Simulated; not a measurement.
# TaTeI: what a guessed cell relaxes into

The task: take a trial cell of TaTeI to zero force and stress.

Computed with an electronic-structure code (DFT PBE, scalar-relativistic, plane waves, PAW, unless a step's input says otherwise).

## 1. The structure to begin with

The structure is tetragonal, space group P4/mmm (No. 123). Conventional cell: a = 5.329 Å, b = 5.329 Å, c = 5.409 Å, α = 90.00°, β = 90.00°, γ = 90.00°. Around Ta (site symmetry 4/mmm) lie 4 I at 3.77 Å. Te (site symmetry 4/mmm) has 2 I at 2.70 Å as nearest neighbours. I (site symmetry 4/mmm) has 2 Te at 2.70 Å and 4 Ta at 3.77 Å as nearest neighbours.

Coordinates:

```xyz
3
Lattice="5.3286 0.0000 0.0000 0.0000 5.3286 0.0000 0.0000 0.0000 5.4090" Properties=species:S:1:pos:R:3 pbc="T T T"
Ta    2.6643    2.6643    2.7045
Te    0.0000    0.0000    0.0000
I     0.0000    0.0000    2.7045
```

The cell is invented: random cell by space group and Wyckoff sites (P4/mmm, No. 123). Lengths come from tabulated atomic sizes and are only a guess.

## 2. The guess as it stands, on a coarse mesh

input.yaml reads:

```yaml
crystal:
  lattice:
    - [5.32860966, 0.0, 0.0]
    - [0.0, 5.32860966, 0.0]
    - [0.0, 0.0, 5.40904155]
  atoms:
    - { symbol: Ta, position: [0.5, 0.5, 0.5] }
    - { symbol: Te, position: [0.0, 0.0, 0.0] }
    - { symbol: I, position: [0.0, 0.0, 0.5] }
basis:
  ecutwfc: 420
kpoints:
  mp_grid: { grid: [4, 4, 4] }
hamiltonian:
  xc: pbe
scf:
  occupations: { method: gaussian, width: 0.1 }
  lower_state_search: "off"
output:
  forces: true
  stress: true
  eigenvalues: true
```

Launch:

```console
$ dft run input.yaml --threads 1 --pin off --max-ram 2048MiB --backend cpu --events-out ev --progress --plain --runs-dir out
```

The program printed, cut to the lines that bear on the results:

```text
[...]
SCF converged after 12 iterations
Free energy (F): -24416.181374 eV
[...]
E sigma→0 (E₀):  -24416.138634 eV
Entropy (-TS):   -0.085481 eV (-28.494 meV/atom)
Fermi energy:    4.317242 eV
[...]
--- Forces (eV/Å), atoms counted from 1 ---
  atom   1  Ta     0.00000000     0.00000000     0.00000000
  atom   2  Te    -0.00000000     0.00000000     0.00000000
  atom   3  I      0.00000000    -0.00000000     0.00000000
[...]
--- Stress (GPa, compression-positive) ---
       -5.338257       0.000000       0.000000
        0.000000      -5.338257       0.000000
        0.000000       0.000000      13.044525
  P = ⅓ Tr σ = 0.7893 GPa (7.893 kbar)
--- Band table (eV; the first three rows and the last of 18) ---
[...]
```

Run time: 4 s. Hardware: 1 thread of Intel Xeon Platinum 8375C at 2.90GHz (Ice Lake), shared host; peak memory 0.48 GiB.

The probe gives pressure 0.8 GPa, largest force 0.00 eV/Å, gap on this mesh none (metal). A guess like this is first relaxed loosely on the coarse mesh.

## 3. Coarse relaxation

Edit input.yaml of step 2 so:

```diff
@@ -22 +22,6 @@
   eigenvalues: true
+relax:
+  adjacent_minimum: "off"
+  f_tol: 0.04
+  max_steps: 70
+  cell: { stress_tol: 0.4 }
```

Launch:

```console
$ dft run input.yaml --threads 1 --pin off --max-ram 2048MiB --backend cpu --events-out ev --progress --plain --runs-dir out
```

The program printed:

```text
Warning: RAYON_NUM_THREADS=1 ignored (pool sized by the plan → 1); use --threads N
Engine: dft, x86_64-unknown-linux-gnu
Pseudopotentials: kind: paw
Pseudopotential: Ta, paw, valence charge 13, recommended cutoff 420 eV (normal), Ta.paw
Pseudopotential: Te, paw, valence charge 16, recommended cutoff 420 eV (normal), Te.paw
Pseudopotential: I, paw, valence charge 17, recommended cutoff 420 eV (normal), I.paw
Functional definition: PBE
  parameter kappa = 0.804
  parameter beta = 0.06672455060314922
  exchange = pbe_x(kappa = kappa, mu = beta*pi^2/3)
  correlation = pbe_c(beta = beta)
Crystal: 3 atoms, lattice volume = 153.585 Å³
Basis set: ecut = 420 eV, 2971 PW (Γ), exchange–correlation on 72×72×80 points (8 copies of the dense FFT grid, shifted against one another)
Bands: 28, of which v1, the nominal top of the filled ones, is band 23 counted from 1 (22 counted from 0)
Symmetry: 16 space group operations
Space group: P4/mmm (ITA 123), of the structure as read, at distance tolerance 5.4e-5 Å
k-points: 18 of 64
Non-local potential: Ta, projectors of the file, l = 0: 3, l = 1: 2, l = 2: 2, l = 3: 1
Non-local potential: Te, projectors of the file, l = 0: 2, l = 1: 2, l = 2: 2, l = 3: 2
Non-local potential: I, projectors of the file, l = 0: 2, l = 1: 2, l = 2: 2, l = 3: 2
PAW form: soft (Blöchl's): semilocal exchange-correlation on the pseudo side does not see the compensation charge
PAW one-centre angular grid: Ta, 590 points (default); XC on 64 Gauss nodes
PAW one-centre angular grid: Te, 590 points (default); XC on 64 Gauss nodes
PAW one-centre angular grid: I, 590 points (default); XC on 64 Gauss nodes
Initial density: superposition of atomic densities (neutral atoms: chi_scale 0, normalization atom), corrected by the library's trained network
Initial wavefunctions: pseudopotential atomic-orbital guess
Functional: x = pbe(κ = 0.804, μ = 0.2195149727645171), c = pbe(β = 0.06672455060314922)
SCF iter   1: F=—  HF=-24416.395088 eV  |F-HF|=—  |Δ(HF+E_count)|=         —  Δρ=2.21e-2  dr2=2.26e0  ethr=1.77e-3  ⟨swp⟩=6.3  Hψ=2251  notcnv=0
preconditioner: auto → LDOS  [metal: Δε(μ)=0.014 eV  Ē_g=4.100 eV  σ=0.100 eV  W_gap=0.08  n_scr=26 (ndim 8)  ℏωp=12.0 eV  f_vac=0.121  D(μ)=11.74/eV (n_scr^D=130)  β→1.0]
SCF iter   2: F=—  HF=-24417.004445 eV  |F-HF|=—  |Δ(HF+E_count)|=   6.09e-1  Δρ=5.84e-2  dr2=1.61e1  ethr=1.77e-3  ⟨swp⟩=3.1  Hψ=906  notcnv=0  recentre
SCF iter   3: F=—  HF=-24416.238554 eV  |F-HF|=—  |Δ(HF+E_count)|=   7.66e-1  Δρ=1.28e-2  dr2=7.47e-1  ethr=1.77e-3  ⟨swp⟩=2.8  Hψ=881  notcnv=0
SCF iter   4: F=—  HF=-24416.181367 eV  |F-HF|=—  |Δ(HF+E_count)|=   5.72e-2  Δρ=2.89e-3  dr2=2.30e-2  ethr=1.62e-3  ⟨swp⟩=1.2  Hψ=572  notcnv=0
SCF iter   5: F=—  HF=-24416.182489 eV  |F-HF|=—  |Δ(HF+E_count)|=   1.12e-3  Δρ=1.63e-3  dr2=4.80e-3  ethr=5.00e-5  ⟨swp⟩=2.1  Hψ=843  notcnv=0
SCF iter   6: F=—  HF=-24416.181988 eV  |F-HF|=—  |Δ(HF+E_count)|=   5.01e-4  Δρ=1.66e-3  dr2=1.31e-2  ethr=1.04e-5  ⟨swp⟩=2.1  Hψ=763  notcnv=0  recentre
SCF iter   7: F=—  HF=-24416.181643 eV  |F-HF|=—  |Δ(HF+E_count)|=   3.45e-4  Δρ=1.04e-3  dr2=1.77e-3  ethr=1.04e-5  ⟨swp⟩=1.3  Hψ=517  notcnv=0
SCF iter   8: F=—  HF=-24416.181394 eV  |F-HF|=—  |Δ(HF+E_count)|=   2.50e-4  Δρ=2.03e-4  dr2=1.19e-4  ethr=3.84e-6  ⟨swp⟩=2.2  Hψ=734  notcnv=0
SCF iter   9: F=—  HF=-24416.181390 eV  |F-HF|=—  |Δ(HF+E_count)|=   3.86e-6  Δρ=9.10e-5  dr2=3.93e-5  ethr=2.58e-7  ⟨swp⟩=2.4  Hψ=761  notcnv=0
SCF iter  10: F=—  HF=-24416.181373 eV  |F-HF|=—  |Δ(HF+E_count)|=   1.65e-5  Δρ=2.29e-5  dr2=1.24e-6  ethr=8.53e-8  ⟨swp⟩=1.6  Hψ=584  notcnv=0
SCF iter  11: F=—  HF=-24416.181374 eV  |F-HF|=—  |Δ(HF+E_count)|=   1.01e-6  Δρ=8.03e-6  dr2=2.21e-7  ethr=2.69e-9  ⟨swp⟩=2.1  Hψ=771  notcnv=0
SCF iter  12: F=-24416.181374 eV  HF=-24416.181374 eV  |F-HF|=5.20e-10  |Δ(HF+E_count)|=   4.40e-8  Δρ=2.00e-6  dr2=8.93e-9  ethr=2.17e-10  ⟨swp⟩=6.4  Hψ=2142  notcnv=0
SCF 1 converged in 12 iterations: F = -24416.181374 eV  dr2 = 8.93e-9
relax step   1: F+E_penalty+E_count = -24416.18137439 eV  Δ(F+E_penalty+E_count) = +0.000e0 eV  max|allowed force component| = 4.240e-30 eV/Å  Δτ_max = 0.0000 Å  P = +0.789 GPa  Ω = 153.585 Å³  (12 SCF iters, dr2 threshold 1.00e-7 eV, accepted)
Crystal: 3 atoms, lattice volume = 154.210 Å³
Basis set: ecut = 420 eV, 3043 PW (Γ), exchange–correlation on 72×72×80 points (8 copies of the dense FFT grid, shifted against one another)
Initial density: handed on by an earlier stage of this run
Initial wavefunctions: those handed on with the density
iter 1 solved again at ethr=1.06e-4 eV; its pass at ethr=3.10e-3 eV (dr2=4.90e-2 eV) is discarded
SCF iter   1: F=—  HF=-24416.842338 eV  |F-HF|=—  |Δ(HF+E_count)|=         —  Δρ=3.13e-3  dr2=4.69e-2  ethr=1.06e-4  ⟨swp⟩=1.8  Hψ=3115  notcnv=0
preconditioner: auto → LDOS  [metal: Δε(μ)=0.010 eV  Ē_g=3.779 eV  σ=0.100 eV  W_gap=0.05  n_scr=28 (ndim 8)  ℏωp=12.0 eV  f_vac=0.123  D(μ)=15.42/eV (n_scr^D=194)  β→1.0]
SCF iter   2: F=—  HF=-24416.839080 eV  |F-HF|=—  |Δ(HF+E_count)|=   3.26e-3  Δρ=8.86e-4  dr2=1.45e-3  ethr=1.02e-4  ⟨swp⟩=1.3  Hψ=531  notcnv=0
SCF iter   3: F=—  HF=-24416.839640 eV  |F-HF|=—  |Δ(HF+E_count)|=   5.60e-4  Δρ=1.30e-3  dr2=2.39e-3  ethr=3.16e-6  ⟨swp⟩=2.1  Hψ=786  notcnv=0
SCF iter   4: F=—  HF=-24416.839590 eV  |F-HF|=—  |Δ(HF+E_count)|=   4.97e-5  Δρ=1.04e-3  dr2=1.70e-3  ethr=3.16e-6  ⟨swp⟩=1.8  Hψ=529  notcnv=0
SCF iter   5: F=—  HF=-24416.839448 eV  |F-HF|=—  |Δ(HF+E_count)|=   1.42e-4  Δρ=4.12e-4  dr2=3.09e-4  ethr=3.16e-6  ⟨swp⟩=1.0  Hψ=504  notcnv=0
SCF iter   6: F=—  HF=-24416.839424 eV  |F-HF|=—  |Δ(HF+E_count)|=   2.38e-5  Δρ=8.28e-5  dr2=1.49e-5  ethr=6.71e-7  ⟨swp⟩=1.3  Hψ=510  notcnv=0
SCF iter   7: F=—  HF=-24416.839412 eV  |F-HF|=—  |Δ(HF+E_count)|=   1.27e-5  Δρ=1.78e-5  dr2=1.14e-6  ethr=3.23e-8  ⟨swp⟩=2.1  Hψ=696  notcnv=0
SCF iter   8: F=-24416.839412 eV  HF=-24416.839412 eV  |F-HF|=7.47e-8  |Δ(HF+E_count)|=   1.96e-7  Δρ=5.94e-6  dr2=1.10e-7  ethr=6.52e-10  ⟨swp⟩=6.6  Hψ=2148  notcnv=0
SCF 2 converged in 8 iterations: F = -24416.839412 eV  dr2 = 1.10e-7
relax step   2: F+E_penalty+E_count = -24416.83941164 eV  Δ(F+E_penalty+E_count) = -6.580e-1 eV  max|allowed force component| = 3.438e-29 eV/Å  Δτ_max = 0.0000 Å  P = -2.007 GPa  Ω = 154.210 Å³  energy of the carried Pulay correction = -1.850e-4 eV  (8 SCF iters, dr2 threshold 3.00e-7 eV, accepted)
Crystal: 3 atoms, lattice volume = 142.985 Å³
Basis set: ecut = 420 eV, 2823 PW (Γ), exchange–correlation on 72×72×80 points (8 copies of the dense FFT grid, shifted against one another)
iter 1 solved again at ethr=1.07e-3 eV; its pass at ethr=3.10e-3 eV (dr2=4.94e-1 eV) is discarded
SCF iter   1: F=—  HF=-24417.601373 eV  |F-HF|=—  |Δ(HF+E_count)|=         —  Δρ=9.76e-3  dr2=4.97e-1  ethr=1.07e-3  ⟨swp⟩=1.0  Hψ=2999  notcnv=0
preconditioner: auto → LDOS  [metal: Δε(μ)=0.007 eV  Ē_g=4.978 eV  σ=0.100 eV  W_gap=0.04  n_scr=28 (ndim 8)  ℏωp=13.2 eV  f_vac=0.097  D(μ)=14.32/eV (n_scr^D=186)  β→1.0]
SCF iter   2: F=—  HF=-24417.555861 eV  |F-HF|=—  |Δ(HF+E_count)|=   4.55e-2  Δρ=4.86e-3  dr2=2.75e-2  ethr=1.07e-3  ⟨swp⟩=2.0  Hψ=583  notcnv=0  defer=1
SCF iter   3: F=—  HF=-24417.563282 eV  |F-HF|=—  |Δ(HF+E_count)|=   7.42e-3  Δρ=7.36e-3  dr2=8.09e-2  ethr=5.98e-5  ⟨swp⟩=2.2  Hψ=1031  notcnv=0
SCF iter   4: F=—  HF=-24417.553905 eV  |F-HF|=—  |Δ(HF+E_count)|=   9.38e-3  Δρ=1.70e-3  dr2=4.74e-3  ethr=5.98e-5  ⟨swp⟩=1.3  Hψ=509  notcnv=0
SCF iter   5: F=—  HF=-24417.553609 eV  |F-HF|=—  |Δ(HF+E_count)|=   2.96e-4  Δρ=3.51e-4  dr2=2.60e-4  ethr=1.03e-5  ⟨swp⟩=1.2  Hψ=516  notcnv=0
SCF iter   6: F=—  HF=-24417.553632 eV  |F-HF|=—  |Δ(HF+E_count)|=   2.26e-5  Δρ=8.71e-5  dr2=2.52e-5  ethr=5.65e-7  ⟨swp⟩=2.1  Hψ=745  notcnv=0
SCF iter   7: F=—  HF=-24417.553632 eV  |F-HF|=—  |Δ(HF+E_count)|=   6.88e-7  Δρ=2.53e-5  dr2=1.57e-6  ethr=5.48e-8  ⟨swp⟩=2.3  Hψ=877  notcnv=0
SCF iter   8: F=-24417.553632 eV  HF=-24417.553632 eV  |F-HF|=1.27e-7  |Δ(HF+E_count)|=   8.26e-8  Δρ=8.70e-6  dr2=2.16e-7  ethr=6.52e-10  ⟨swp⟩=7.5  Hψ=2382  notcnv=0
the search or the solves at the SCF's close seem to have found levels that the self-consistency loop had missed (the run counts 1). By its estimate they hold under 1e-12 electrons; where the run keeps them, the occupations were computed again with them
SCF 3 converged in 8 iterations: F = -24417.553632 eV  dr2 = 2.16e-7
relax step   3: F+E_penalty+E_count = -24417.55363222 eV  Δ(F+E_penalty+E_count) = -7.142e-1 eV  max|allowed force component| = 8.638e-29 eV/Å  Δτ_max = 0.0000 Å  P = -3.812 GPa  Ω = 142.985 Å³  energy of the carried Pulay correction = +7.728e-4 eV  (8 SCF iters, dr2 threshold 3.00e-7 eV, accepted)
[... from here on, the SCF cycles and remarks between the steps are left out ...]
relax step   4: F+E_penalty+E_count = -24418.23744164 eV  Δ(F+E_penalty+E_count) = -6.838e-1 eV  max|allowed force component| = 6.574e-30 eV/Å  Δτ_max = 0.0000 Å  P = -4.819 GPa  Ω = 129.809 Å³  energy of the carried Pulay correction = +2.068e-3 eV  (8 SCF iters, dr2 threshold 3.00e-7 eV, accepted)
relax step   5: F+E_penalty+E_count = -24418.92369496 eV  Δ(F+E_penalty+E_count) = -6.863e-1 eV  max|allowed force component| = 5.522e-30 eV/Å  Δτ_max = 0.0000 Å  P = -5.060 GPa  Ω = 116.671 Å³  energy of the carried Pulay correction = +3.507e-3 eV  (8 SCF iters, dr2 threshold 3.00e-7 eV, accepted)
relax step   6: F+E_penalty+E_count = -24419.49706541 eV  Δ(F+E_penalty+E_count) = -5.734e-1 eV  max|allowed force component| = 1.581e-29 eV/Å  Δτ_max = 0.0000 Å  P = -3.066 GPa  Ω = 103.745 Å³  energy of the carried Pulay correction = +5.086e-3 eV  (8 SCF iters, dr2 threshold 3.00e-7 eV, accepted)
relax step   7: F+E_penalty+E_count = -24419.78714400 eV  Δ(F+E_penalty+E_count) = -2.901e-1 eV  max|allowed force component| = 1.676e-29 eV/Å  Δτ_max = 0.0000 Å  P = +1.635 GPa  Ω = 92.118 Å³  energy of the carried Pulay correction = +6.636e-3 eV  (9 SCF iters, dr2 threshold 3.00e-7 eV, accepted)
relax step   8: F+E_penalty+E_count = -24419.86773857 eV  Δ(F+E_penalty+E_count) = -8.059e-2 eV  max|allowed force component| = 2.104e-30 eV/Å  Δτ_max = 0.0000 Å  P = +3.966 GPa  Ω = 89.479 Å³  energy of the carried Pulay correction = +6.895e-3 eV  (7 SCF iters, dr2 threshold 3.00e-7 eV, accepted)
relax step   9: F+E_penalty+E_count = -24419.91348980 eV  Δ(F+E_penalty+E_count) = -4.575e-2 eV  max|allowed force component| = 1.928e-29 eV/Å  Δτ_max = 0.0000 Å  P = -1.878 GPa  Ω = 100.279 Å³  energy of the carried Pulay correction = +5.268e-3 eV  (9 SCF iters, dr2 threshold 3.00e-7 eV, accepted)
relax step  10: F+E_penalty+E_count = -24419.93992833 eV  Δ(F+E_penalty+E_count) = -2.644e-2 eV  max|allowed force component| = 6.492e-30 eV/Å  Δτ_max = 0.0000 Å  P = +0.208 GPa  Ω = 95.551 Å³  energy of the carried Pulay correction = +5.961e-3 eV  (7 SCF iters, dr2 threshold 3.00e-7 eV, accepted)
relax step  11: F+E_penalty+E_count = -24419.94604375 eV  Δ(F+E_penalty+E_count) = -6.115e-3 eV  max|allowed force component| = 2.136e-30 eV/Å  Δτ_max = 0.0000 Å  P = +0.346 GPa  Ω = 95.551 Å³  stress off target by 8.17e-1 GPa  SCF on the basis re-selected at this cell (its energy is not comparable with the rows above)  (6 SCF iters)
relax step  12: F+E_penalty+E_count = -24419.94940031 eV  Δ(F+E_penalty+E_count) = -3.357e-3 eV  max|allowed force component| = 7.067e-29 eV/Å  Δτ_max = 0.0000 Å  P = +0.082 GPa  Ω = 96.660 Å³  energy of the carried Pulay correction = -1.808e-4 eV  (7 SCF iters, dr2 threshold 3.00e-7 eV, accepted)
iter 1 solved again at ethr=2.60e-7 eV; its pass at ethr=3.10e-3 eV (dr2=1.20e-4 eV) is discarded
SCF iter   1: F=—  HF=-24419.948232 eV  |F-HF|=—  |Δ(HF+E_count)|=         —  Δρ=2.97e-4  dr2=2.19e-6  ethr=2.60e-7  ⟨swp⟩=3.9  Hψ=3810  notcnv=0
preconditioner: auto → LDOS  [metal: Δε(μ)=0.034 eV  Ē_g=6.607 eV  σ=0.100 eV  W_gap=0.19  n_scr=20 (ndim 8)  ℏωp=16.0 eV  f_vac=0.015  D(μ)=7.71/eV (n_scr^D=106)  β→1.0]
SCF iter   2: F=—  HF=-24419.949597 eV  |F-HF|=—  |Δ(HF+E_count)|=   1.37e-3  Δρ=2.01e-5  dr2=5.39e-7  ethr=4.76e-9  ⟨swp⟩=2.3  Hψ=660  notcnv=0
SCF iter   3: F=—  HF=-24419.949597 eV  |F-HF|=—  |Δ(HF+E_count)|=   1.48e-7  Δρ=1.54e-5  dr2=2.08e-7  ethr=1.17e-9  ⟨swp⟩=2.7  Hψ=864  notcnv=0
SCF iter   4: F=—  HF=-24419.949597 eV  |F-HF|=—  |Δ(HF+E_count)|=   1.08e-7  Δρ=2.50e-6  dr2=7.95e-9  ethr=4.52e-10  ⟨swp⟩=1.2  Hψ=521  notcnv=0
SCF iter   5: F=—  HF=-24419.949597 eV  |F-HF|=—  |Δ(HF+E_count)|=   4.27e-9  Δρ=1.21e-6  dr2=2.22e-9  ethr=4.17e-12  ⟨swp⟩=6.4  Hψ=2204  notcnv=0
SCF iter   6: F=-24419.949597 eV  HF=-24419.949597 eV  |F-HF|=1.78e-10  |Δ(HF+E_count)|=  1.27e-10  Δρ=3.84e-7  dr2=2.64e-10  ethr=4.17e-12  ⟨swp⟩=4.2  Hψ=1629  notcnv=0
SCF 13 converged in 6 iterations: F = -24419.949597 eV  dr2 = 2.64e-10
relax step  13: F+E_penalty+E_count = -24419.94959737 eV  Δ(F+E_penalty+E_count) = -1.971e-4 eV  max|allowed force component| = 6.610e-29 eV/Å  Δτ_max = 0.0000 Å  P = +0.082 GPa  Ω = 96.660 Å³  stress off target by 2.31e-1 GPa  SCF on the basis re-selected at this cell (its energy is not comparable with the rows above)  (6 SCF iters)
basis re-selected at this cell: Δ(F+E_penalty+E_count) = -1.971e-4 eV, ΔP = +0.000 GPa vs the last step (what re-selecting the basis moved, of the pressure what is left beyond the Pulay correction that the steps carried, after the strain that the cell walked since its last selection, with what the two solves' SCF thresholds leave and, on support functions, any second-order correction that the steps lacked; it is no measure of the basis error at this ecutwfc). This SCF's stress stands 2.31e-1 GPa from its target on what of the cell is left free (relax.cell.stress_tol is 4.00e-1 GPa) and its largest allowed force component is 6.61e-29 eV/Å (relax.f_tol is 4.00e-2 eV/Å): within both
SCF converged after 6 iterations
Free energy (F): -24419.949597 eV
Harris-Foulkes:  -24419.949597 eV  (|F-HF|=1.78e-10)
Internal energy: -24419.911066 eV  (E = F + TS)
E sigma→0 (E₀):  -24419.930332 eV
Entropy (-TS):   -0.038532 eV (-12.844 meV/atom)
Fermi energy:    9.836340 eV
--- Per-component energies (eV) ---
  E_band       = -843.643147
  E_kinetic    = 735.134142
  E_local      = -4429.552577  (includes V_loc(G=0)·N_el)
  E_nonlocal   = -385.534642
  E_hartree    = 2289.125481
  E_xc         = -467.471917
  E_vxc        = -432.507405  (∫ρ·V_xc dr)
  E_paw        = -17875.468272  (= ΣΔE_a)
  E_vpaw       = -909.433744  (= ΣTr[D̂ρ^β])
  E_aug_tail   = -0.000053  (compensation charges beyond the density's cutoff)
  E_ewald      = -4286.143228
  E_smearing   = -0.038532  (= −TS)
  E_closure    = 0.000000  (closes the sum)
  Σ components = -24419.949597   (vs F -24419.949597, Δ=0.00e0)
--- Forces (eV/Å), atoms counted from 1 ---
  atom   1  Ta    -0.00000000    -0.00000000    -0.00000000
  atom   2  Te    -0.00000000     0.00000000     0.00000000
  atom   3  I      0.00000000     0.00000000     0.00000000
  max |Σ_I F_I| component: 6.91e-29 eV/Å
--- Stress (GPa, compression-positive) ---
        0.007615       0.000000       0.000000
        0.000000       0.007615       0.000000
        0.000000       0.000000       0.231045
  P = ⅓ Tr σ = 0.0821 GPa (0.821 kbar)
--- Band table (eV; the first three rows and the last of 18) ---
  k-point 0: bands = ["-59.0188", "-37.9393", "-37.9392", "-37.9192", "-37.9192", "-37.9104", "-26.9836", "-26.9742", "-26.9742", "-26.9676", "-26.9641", "-25.6227", "-25.6227", "-25.4722", "-6.4483", "-1.0502", "3.3558", "5.4195", "5.4195", "6.8101", "8.8099", "9.4225", "9.8983", "9.8983", "10.1745", "10.1745", "10.2735", "10.6015"]
  k-point 1: bands = ["-59.0188", "-37.9393", "-37.9392", "-37.9192", "-37.9192", "-37.9104", "-26.9836", "-26.9742", "-26.9742", "-26.9676", "-26.9641", "-25.6227", "-25.6227", "-25.4722", "-6.4355", "-1.2165", "4.0009", "5.4342", "5.4342", "6.8123", "8.2784", "8.8100", "9.5489", "9.5489", "10.2118", "10.5356", "10.5356", "10.9296"]
  k-point 2: bands = ["-59.0188", "-37.9393", "-37.9392", "-37.9192", "-37.9192", "-37.9104", "-26.9837", "-26.9742", "-26.9742", "-26.9676", "-26.9641", "-25.6227", "-25.6227", "-25.4722", "-6.4225", "-1.3645", "4.9912", "5.4492", "5.4492", "6.8145", "6.9419", "8.8102", "9.3623", "9.3623", "10.2936", "10.7335", "10.7335", "11.0637"]
  k-point 17: bands = ["-59.0173", "-37.9386", "-37.9383", "-37.9197", "-37.9197", "-37.9059", "-26.9806", "-26.9755", "-26.9755", "-26.9668", "-26.9586", "-25.6645", "-25.6645", "-25.4655", "-5.6676", "-0.3081", "3.3595", "3.3595", "5.9172", "6.9468", "6.9468", "8.5532", "9.0758", "9.3589", "9.3589", "10.1684", "11.0410", "11.7272"]
--- Relaxed structure (11 steps of the walk, 11 accepted, 2 SCFs on fresh bases) ---
  F+E_penalty+E_count = -24419.94959737 eV   max|allowed force component| = 6.610e-29 eV/Å   (the final SCF, on the basis selected at the relaxed cell)
  cell:  # Å, volume = 96.6602 Å³
    - [3.850795838504081, 3.847643588623591e-34, 0.0]
    - [3.847643588623591e-34, 3.850795838504081, 0.0]
    - [0.0, 0.0, 6.5184858577381215]
  atoms:
    - { symbol: Ta, position: [0.49999999999999994, 0.49999999999999994, 0.5] }
    - { symbol: Te, position: [1.1377106948019431e-34, -7.012156919200347e-36, 0.0] }
    - { symbol: I, position: [-7.823967032658886e-35, 2.3060113357777824e-36, 0.5] }
```

Run time: 44 s. Hardware: 1 thread of Intel Xeon Platinum 8375C at 2.90GHz (Ice Lake), shared host; peak memory 0.52 GiB.

The steps of the relaxation:

```csv
step,E - E(step 1) (eV/cell),largest force component (eV/Å),pressure (GPa),volume (Å³)
1,0.0000,0.0000,0.79,153.58
2,-0.6580,0.0000,-2.01,154.21
3,-1.3723,0.0000,-3.81,142.99
4,-2.0561,0.0000,-4.82,129.81
5,-2.7423,0.0000,-5.06,116.67
6,-3.3157,0.0000,-3.07,103.74
7,-3.6058,0.0000,1.64,92.12
8,-3.6864,0.0000,3.97,89.48
9,-3.7321,0.0000,-1.88,100.28
10,-3.7586,0.0000,0.21,95.55
11,-3.7647,0.0000,0.35,95.55
12,-3.7680,0.0000,0.08,96.66
13,-3.7682,0.0000,0.08,96.66
```

Step 1 is the start. Steps 11, 13 each repeat the geometry before them on a plane-wave basis chosen anew, so the energy can jump there without any move.

|  | before | after | change |
| --- | --- | --- | --- |
| a (Å) | 5.329 | 3.851 | -27.7 % |
| b (Å) | 5.329 | 3.851 | -27.7 % |
| c (Å) | 5.409 | 6.518 | +20.5 % |
| volume (Å³/atom) | 51.19 | 32.22 | -37.1 % |
| shortest distance (Å) | 2.705 | 2.723 | +0.7 % |
| space group (0.01 Å) | P4/mmm | P4/mmm | same |

The run keeps the 16 symmetry operations of the start, so it could not have lowered the symmetry.

(Part 1 of 2 ends here.)
